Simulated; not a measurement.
# H3 (doublet): inputs that go wrong at distance H1–H2 along a hydrogen transfer = 0.904 Å

1 input is run for H3 (doublet) as typed; the log has to tell whether the result can be used and what must change.

Computed with an electronic-structure code, Gaussian basis. Level: the settings change from run to run.

9 further runs of the same task are left out: 1 for a mislabelled method, 8 that didn't finish.

## (1) The geometry

The geometry derives from fragments relaxed apart (PBE0/def2-TZVP) and kept rigid, so it is no stationary point. A hydrogen atom is moved between rigid fragments.

3 atoms, charge 0, spin multiplicity 2.

Atoms are counted from 1 here; the program's logs count them from 0.

Bond lengths: H2–H3 0.808 Å.

## (2) Try 1

File in.yaml:

```yaml
crystal:
  periodic: [false, false, false]
  atoms:
    - {symbol: H, position_ang: [0.000000, 0.000000, -0.872000]}
    - {symbol: H, position_ang: [0.000000, 0.000000, 0.032000]}
    - {symbol: H, position_ang: [0.000000, 0.000000, 0.840000]}
basis:
  gaussian: {orbitals: def2-mTZVP}
magnetization: {spin_polarized: false, initial_magnetization: 1}
correlation: {active_space: {window: {electrons: 3, orbitals: 3}, states: [{multiplicity: 2, weights: [1, 1]}], root: 5}}
```

Run with:

```sh
$ dft run in.yaml --threads 1 --pin off --events-out ev --progress --plain --max-ram 2393MiB
```

What it wrote:

```text
Error: the active space averages no state 5, counted from zero
```

Wall time 0.03 s (1 thread of Arm Neoverse V2, shared host).

What is wrong: The run was refused. The root asked for lies beyond the states averaged. To mend it, average more states or name a lower root.

## (3) How the runs ended

| try | level | ended | cause | time |
| --- | --- | --- | --- | --- |
| 1 | CASSCF(3,3)/def2-mTZVP | refused | the root asked for lies beyond the states averaged | 0.03 s |

1 refused.
